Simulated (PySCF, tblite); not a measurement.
**C₄H₁₁B₃S: geometry, infrared bands and NMR shifts**

Aim: predict the infrared bands and NMR shifts of C₄H₁₁B₃S (`BSBCBC1CC1`).

Programs: tblite 0.8.0 and PySCF 2.14.0, with density-fitted response routines of our own. Each step states its level of theory. These are calculated values for one molecule in the gas phase, unless marked as measured. Atoms count from 0, in the outputs and in this text.

## (1) The starting structure

19 atoms, charge 0, multiplicity 1; geometry from: force field or distance geometry start.

Bonds of the start (Å): B0–S1 1.90, S1–B2 1.91, B2–C3 1.58, C3–B4 1.58, B4–C5 1.60, C5–C6 1.51, C6–C7 1.52, C7–C5 1.51, B0–H8 1.18, B0–H9 1.17, B2–H10 1.18, C3–H11 1.12, C3–H12 1.08, B4–H13 1.19, C5–H14 1.11, C6–H15 1.09, C6–H16 1.12, C7–H17 1.11, C7–H18 1.10.

## (2) Optimising the geometry with GFN2-xTB

What the job is given:

```
{"job": {"kind": "relax", "xc": "GFN2-xTB", "basis": "xTB"}, "charge": 0, "multiplicity": 1}
B      4.090000     0.941300    -0.650300
S      2.221300     1.165200    -0.386300
B      1.524800    -0.335700     0.562400
C      0.643900    -1.324300    -0.308200
B     -0.910200    -1.140700    -0.115500
C     -1.680200     0.203400    -0.522200
C     -3.076800     0.252000     0.053800
C     -2.004200     1.206200     0.555100
H      4.435600     0.046000    -1.341600
H      4.854100     1.613400    -0.073800
H      2.294300    -0.833300     1.310900
H      0.875600    -2.368100     0.011300
H      0.910100    -1.176700    -1.344100
H     -1.558700    -2.125000    -0.284200
H     -1.658700     0.525700    -1.587800
H     -3.912500     0.622400    -0.547400
H     -3.340600    -0.560600     0.780100
H     -1.654600     1.022700     1.595500
H     -2.063000     2.275400     0.300200
```

On the command line:

```bash
$ OMP_NUM_THREADS=1 python probes_run.py task.json out
```

One launch serves the whole session: the jobs run in the order shown.

What it wrote:

```text
step      E/eV     max force
  0    -572.76293    2.712
  1    -573.09431    2.265
  2    -573.54350    1.078
  3    -573.61701    0.677
  4    -573.68310    0.610
  5    -573.70927    0.642
  6    -573.74341    0.392
  7    -573.76479    0.338
  8    -573.79133    0.352
  9    -573.81371    0.399
 10    -573.83790    0.405
 11    -573.86657    0.384
 12    -573.90265    0.397
 13    -573.93716    0.401
 14    -573.96866    0.496
 15    -574.00361    0.491
 16    -574.04213    0.481
 17    -574.07831    0.435
 18    -574.10913    0.416
 19    -574.13421    0.374
 20    -574.15700    0.378
 21    -574.18103    0.454
 22    -574.20622    0.355
 23    -574.23005    0.353
 24    -574.25604    0.390
 25    -574.29636    0.553
 26    -574.34150    0.546
 27    -574.36924    0.340
 28    -574.37602    0.422
 29    -574.39375    0.236
 30    -574.40043    0.240
 31    -574.41959    0.342
 32    -574.42812    0.279
 33    -574.43597    0.185
 34    -574.44171    0.161
 35    -574.44794    0.184
 36    -574.45348    0.184
 37    -574.45883    0.188
 38    -574.46334    0.145
 39    -574.46716    0.136
 40    -574.47082    0.153
 41    -574.47499    0.200
 42    -574.48019    0.228
 43    -574.48664    0.235
 44    -574.49311    0.213
 45    -574.49860    0.171
 46    -574.50336    0.181
 47    -574.50704    0.141
 48    -574.51067    0.142
 49    -574.51411    0.173
 50    -574.51746    0.158
 51    -574.52028    0.107
 52    -574.52233    0.101
 53    -574.52380    0.101
 54    -574.52527    0.101
 55    -574.52722    0.109
 56    -574.52968    0.141
 57    -574.53231    0.163
 58    -574.53553    0.149
 59    -574.54005    0.153
 60    -574.54713    0.199
 61    -574.55764    0.223
 62    -574.56959    0.227
 63    -574.57937    0.235
 64    -574.58979    0.221
 65    -574.58713    0.518
 66    -574.60617    0.333
 67    -574.61215    0.186
 68    -574.61921    0.113
 69    -574.62200    0.165
 70    -574.62417    0.135
 71    -574.62681    0.108
 72    -574.62879    0.108
 73    -574.63168    0.111
 74    -574.63410    0.088
 75    -574.63596    0.089
 76    -574.63732    0.094
 77    -574.63868    0.082
 78    -574.64028    0.100
 79    -574.64239    0.093
 80    -574.64437    0.083
 81    -574.64608    0.092
 82    -574.64747    0.082
 83    -574.64859    0.086
 84    -574.64945    0.060
 85    -574.65032    0.062
 86    -574.65095    0.046
 87    -574.65136    0.038
 88    -574.65164    0.040
 89    -574.65190    0.034
 90    -574.65212    0.038
 91    -574.65231    0.032
 92    -574.65249    0.029
 93    -574.65269    0.049
 94    -574.65293    0.030
 95    -574.65314    0.029
 96    -574.65326    0.027
 97    -574.65333    0.024
 98    -574.65340    0.019
 99    -574.65347    0.016
100    -574.65352    0.015
101    -574.65357    0.017
102    -574.65363    0.014
103    -574.65368    0.016
104    -574.65372    0.014
105    -574.65375    0.012
106    -574.65377    0.009
```

The steps of the relaxation: (not every step is listed)

```csv
step,energy from step 0 (eV),largest force (eV/Å)
0,0.0000,2.7124
1,-0.3314,2.2646
2,-0.7806,1.0777
3,-0.8541,0.6768
4,-0.9202,0.6098
5,-0.9463,0.6420
6,-0.9805,0.3923
7,-1.0019,0.3377
8,-1.0284,0.3520
17,-1.3154,0.4348
26,-1.5786,0.5460
35,-1.6850,0.1842
44,-1.7302,0.2126
53,-1.7609,0.1006
62,-1.8067,0.2267
71,-1.8639,0.1079
80,-1.8814,0.0825
89,-1.8890,0.0335
98,-1.8905,0.0188
101,-1.8906,0.0169
102,-1.8907,0.0143
103,-1.8908,0.0162
104,-1.8908,0.0145
105,-1.8908,0.0119
106,-1.8908,0.0088
```

Distances of close pairs at the start and the end, largest changes first:

```csv
bond,before (Å),after (Å),change (Å)
B0–S1,1.900,1.766,-0.135
S1–B2,1.907,1.806,-0.102
B4–C5,1.602,1.541,-0.061
C6–H16,1.121,1.079,-0.042
C6–C7,1.521,1.479,-0.041
C7–H17,1.113,1.079,-0.034
C5–H14,1.113,1.086,-0.028
C3–H11,1.116,1.090,-0.026
```

The end geometry stands in the next job.

## (3) Vibrational analysis with GFN2-xTB

What the job is given:

```
{"job": {"kind": "ir", "xc": "GFN2-xTB", "basis": "xTB"}, "charge": 0, "multiplicity": 1}
B      3.803705     1.128959    -0.259658
S      2.291902     0.680125    -1.053624
B      1.795510    -0.875367    -0.282470
C      0.482420    -1.583169    -0.755022
B     -0.702531    -1.020253     0.135893
C     -1.470379     0.238916    -0.310295
C     -2.971589     0.342035    -0.079139
C     -2.060737     1.182897     0.728027
H      4.257321     0.456392     0.580798
H      4.325182     2.111256    -0.613395
H      2.459312    -1.303660     0.580924
H      0.561535    -2.662078    -0.625609
H      0.282452    -1.359537    -1.802599
H     -0.981489    -1.556557     1.141365
H     -1.136056     0.742320    -1.212037
H     -3.560292     0.804794    -0.856782
H     -3.460116    -0.491741     0.401356
H     -1.921135     0.932916     1.768612
H     -2.004817     2.241002     0.521357
```

What it wrote:

```text
mode    cm-1     km/mol
  1      22.5      0.46
  2      39.6      0.08
  3      51.7      2.32
  4      80.9      0.76
  5     180.9      0.40
  6     192.6      0.24
  7     240.0      0.10
  8     284.8      0.42
  9     291.2      0.57
 10     334.5      0.87
 11     377.3      0.50
 12     657.5      9.96
 13     673.0     21.48
 14     726.4     80.99
 15     779.6      3.96
 16     794.8    123.62
 17     797.4     72.97
 18     812.6      1.86
 19     832.4     10.65
 20     866.8      5.75
 21     892.2     23.77
 22     900.9      0.74
 23     940.9     32.08
 24     958.7     22.90
 25     995.0     45.96
 26    1035.4    371.91
 27    1061.9     23.42
 28    1063.8      0.43
 29    1091.4    166.96
 30    1093.6     61.03
 31    1113.2    152.88
 32    1117.7     69.76
 33    1163.9      4.05
 34    1167.5    152.96
 35    1172.2     52.56
 36    1263.4      7.03
 37    1363.7     80.55
 38    1438.3      0.24
 39    1466.2      0.78
 40    1483.8      8.82
 41    2614.0    126.60
 42    2634.1     68.77
 43    2647.1    157.17
 44    2696.0    101.17
 45    2991.5     13.81
 46    2995.9     38.51
 47    3030.0     41.36
 48    3086.0     17.37
 49    3087.3     16.34
 50    3091.9     18.46
 51    3108.6     68.43
```

The strongest bands and the atoms that carry them (share of the mass-weighted mode):

```csv
cm⁻¹,km/mol,atoms
795,123.6,"H9 38 %, H8 34 %, B0 25 %"
1035,371.9,"C3 27 %, B2 22 %"
1091,167.0,"H12 49 %, H11 29 %, C3 10 %"
1113,152.9,"H10 27 %, B2 20 %, H14 12 %"
1168,153.0,"B4 33 %, H14 16 %, H11 12 %"
2614,126.6,H13 91 %
2647,157.2,"H8 62 %, H9 26 %"
2696,101.2,"H9 65 %, H8 23 %, B0 11 %"
```

## (4) NMR shieldings: PBE0/pcSseg-1

Settings changed since step 3:

```diff
@@ -1,2 +1,2 @@
-{"job": {"kind": "ir", "xc": "GFN2-xTB", "basis": "xTB"}, "charge": 0, "multiplicity": 1}
+{"job": {"kind": "nmr", "xc": "PBE0", "basis": "pcSseg-1"}, "charge": 0, "multiplicity": 1}
 B      3.803705     1.128959    -0.259658
```

Method: GIAO PBE0/pcSseg-1 NMR shielding, non-relativistic, gas phase.

What it wrote:

```text
coarse grid: 16048 points
cycle   1  E = -631.2005482890  dE =  8.043e-01  |g| = 4.078e-01  |ddm| = 3.769e+00
cycle   2  E = -631.1983042722  dE =  2.244e-03  |g| = 4.347e-01  |ddm| = 7.659e-01
cycle   3  E = -631.2479323352  dE = -4.963e-02  |g| = 4.112e-02  |ddm| = 4.144e-01
cycle   4  E = -631.2483066591  dE = -3.743e-04  |g| = 1.821e-02  |ddm| = 6.434e-02
cycle   5  E = -631.2483951145  dE = -8.846e-05  |g| = 4.977e-03  |ddm| = 2.375e-02
cycle   6  E = -631.2484014592  dE = -6.345e-06  |g| = 1.542e-03  |ddm| = 6.201e-03
final grid: 149296 points
cycle   7  E = -631.2931581593  dE = -5.194e-05  |g| = 1.052e-02  |ddm| = 3.587e-02
cycle   8  E = -631.2931470239  dE =  1.114e-05  |g| = 1.244e-02  |ddm| = 2.022e-02
cycle   9  E = -631.2931870852  dE = -4.006e-05  |g| = 4.934e-04  |ddm| = 1.134e-02
cycle  10  E = -631.2931871527  dE = -6.752e-08  |g| = 1.897e-04  |ddm| = 8.791e-04
cycle  11  E = -631.2931871616  dE = -8.859e-09  |g| = 6.030e-05  |ddm| = 2.362e-04
cycle  12  E = -631.2931871625  dE = -9.691e-10  |g| = 1.547e-05  |ddm| = 7.413e-05
converged SCF energy = -631.2931871625

GIAO shielding tensors (ppm)
atom      isotropic    diamagn.    paramagn.     s11        s22        s33       span
  0 B       24.350     195.014    -170.665    -34.839    -15.307    123.195    158.034
  1 S      305.114    1061.575    -756.462     27.170    120.201    767.969    740.799
  2 B       20.853     194.833    -173.980    -36.713     -6.586    105.860    142.573
  3 C      133.247     257.345    -124.097     58.329    153.463    187.950    129.621
  4 B       17.285     192.815    -175.530    -56.581     -4.123    112.560    169.141
  5 C      166.590     251.313     -84.724    113.612    172.198    213.958    100.346
  6 C      175.256     256.107     -80.850    150.582    177.742    197.445     46.862
  7 C      174.229     250.598     -76.369    146.649    177.613    198.423     51.774
  8 H       24.098      29.573      -5.475     17.855     26.239     28.201     10.345
  9 H       24.127      29.569      -5.442     18.847     26.231     27.303      8.455
 10 H       23.996      31.600      -7.604     20.342     25.079     26.568      6.226
 11 H       28.240      30.725      -2.485     25.954     26.846     31.920      5.966
 12 H       28.403      33.413      -5.010     26.449     27.244     31.518      5.069
 13 H       24.951      32.426      -7.475     19.168     26.580     29.104      9.937
 14 H       30.494      34.670      -4.176     24.207     29.095     38.180     13.973
 15 H       30.519      30.566      -0.048     24.807     26.842     39.908     15.101
 16 H       30.769      31.177      -0.407     24.950     27.296     40.062     15.111
 17 H       30.946      31.711      -0.764     25.698     27.201     39.940     14.242
 18 H       30.674      30.961      -0.287     25.363     26.893     39.766     14.402
```

It took 52 s on 1 thread of Arm Neoverse N1, shared host; peak memory 0.87 GiB.

The references, computed at this level on geometries of the same kind, shield at (ppm): 1H TMS 31.72, 13C TMS 186.9, 11B BF3·OEt2 100.1, 33S CS2 504. Their shielding less the atom's gives the shift. The references are single molecules in the gas phase. Atoms listed in one row are averaged.

```csv
atoms,environment,σ (ppm),δ (ppm),δ scaled to CDCl3
C3,sp3 CH2 bonded to 2 B,133.2,53.7,50.5
C5,three-membered-ring carbon,166.6,20.3,17.9
"C6, C7",three-membered-ring carbon,174.7,12.2,10.0
H10,"hydrogen on a boron bonded to C, S",24.00,7.72,–
"H8, H9",hydrogen on a boron bonded to S,24.11,7.60,–
H13,hydrogen on a boron bonded to 2 C,24.95,6.77,–
"H11, H12",hydrogen on an sp3 CH2 bonded to 2 B,28.32,3.40,3.31
H14,hydrogen on a three-membered-ring carbon,30.49,1.22,1.26
"H15, H18",hydrogen on a three-membered-ring carbon,30.60,1.12,1.16
"H16, H17",hydrogen on a three-membered-ring carbon,30.86,0.86,0.92
B4,"boron bonded to 2 C, H",17.3,82.8,–
B2,"boron bonded to C, S, H",20.9,79.2,–
B0,"boron bonded to S, 2 H",24.3,75.7,–
S1,sulfur bonded to 2 B,305,199,–
```

The scaled column applies a straight-line fit of computed shieldings to shifts measured in CDCl3, with any fitted terms for Cl, Br or S neighbours (root-mean-square error 0.16 ppm for H, 1.9 ppm for C).

Charges from the same density, by scheme (e):

```csv
atoms,Mulliken,IAO,Hirshfeld,ESP fit
B0,0.06,-0.14,0.09,0.31
S1,-0.25,0.11,-0.02,-0.31
B2,0.19,0.04,0.14,0.45
C3,-0.63,-0.54,-0.21,-0.75
B4,0.36,0.18,0.17,0.40
C5,-0.46,-0.28,-0.12,-0.22
"C6, C7",-0.19,-0.26,-0.08,-0.30
```

Mayer bond orders: B0–S1 1.23, S1–B2 1.14, B2–C3 1.05, C3–B4 0.97, B4–C5 1.03, C5–C6 0.92, C6–C7 1.00, C7–C5 0.91.

Ring of atoms C5, C6, C7: NICS(0) -43.6, NICS(1) -7.8, NICS(1)zz -23.4 ppm (means of both faces).

In rings of three or four atoms NICS is ruled by the nearby σ bonds, so it says little on aromaticity.

## (5) What came out

| quantity | value |
| --- | --- |
| strongest single infrared mode (GFN2-xTB) | 1035 cm⁻¹, 372 km/mol |
| zero-point energy (GFN2-xTB) | 91.2 kcal/mol |
| 13C shifts against TMS (PBE0/pcSseg-1, means over atoms taken as alike) | 53.7, 20.3, 12.2 ppm |
| 1H shifts against TMS (PBE0/pcSseg-1, means over atoms taken as alike) | 7.72, 7.60, 6.77, 3.40, 1.22, 1.12, 0.86 ppm |
| 11B shifts against BF3·OEt2 (PBE0/pcSseg-1) | 82.8, 79.2, 75.7 ppm |
| 33S shifts against CS2 (PBE0/pcSseg-1) | 199 ppm |

What this shows: The optimisation took 106 steps and gained 1.891 eV; among the close pairs (by a distance rule), B0–S1 changed most, from 1.900 to 1.766 Å. No mode is imaginary among the 51: a minimum at this level. The strongest single mode, at 1035 cm⁻¹, is spread over many atoms; the largest shares are those of C3, B2. GFN2-xTB is a fitted tight-binding method: band positions and strengths are rough. Its intensities can rank the bands wrongly. At PBE0/pcSseg-1: The widest tensor belongs to S1: span 741 ppm, with a paramagnetic part of -756 ppm.
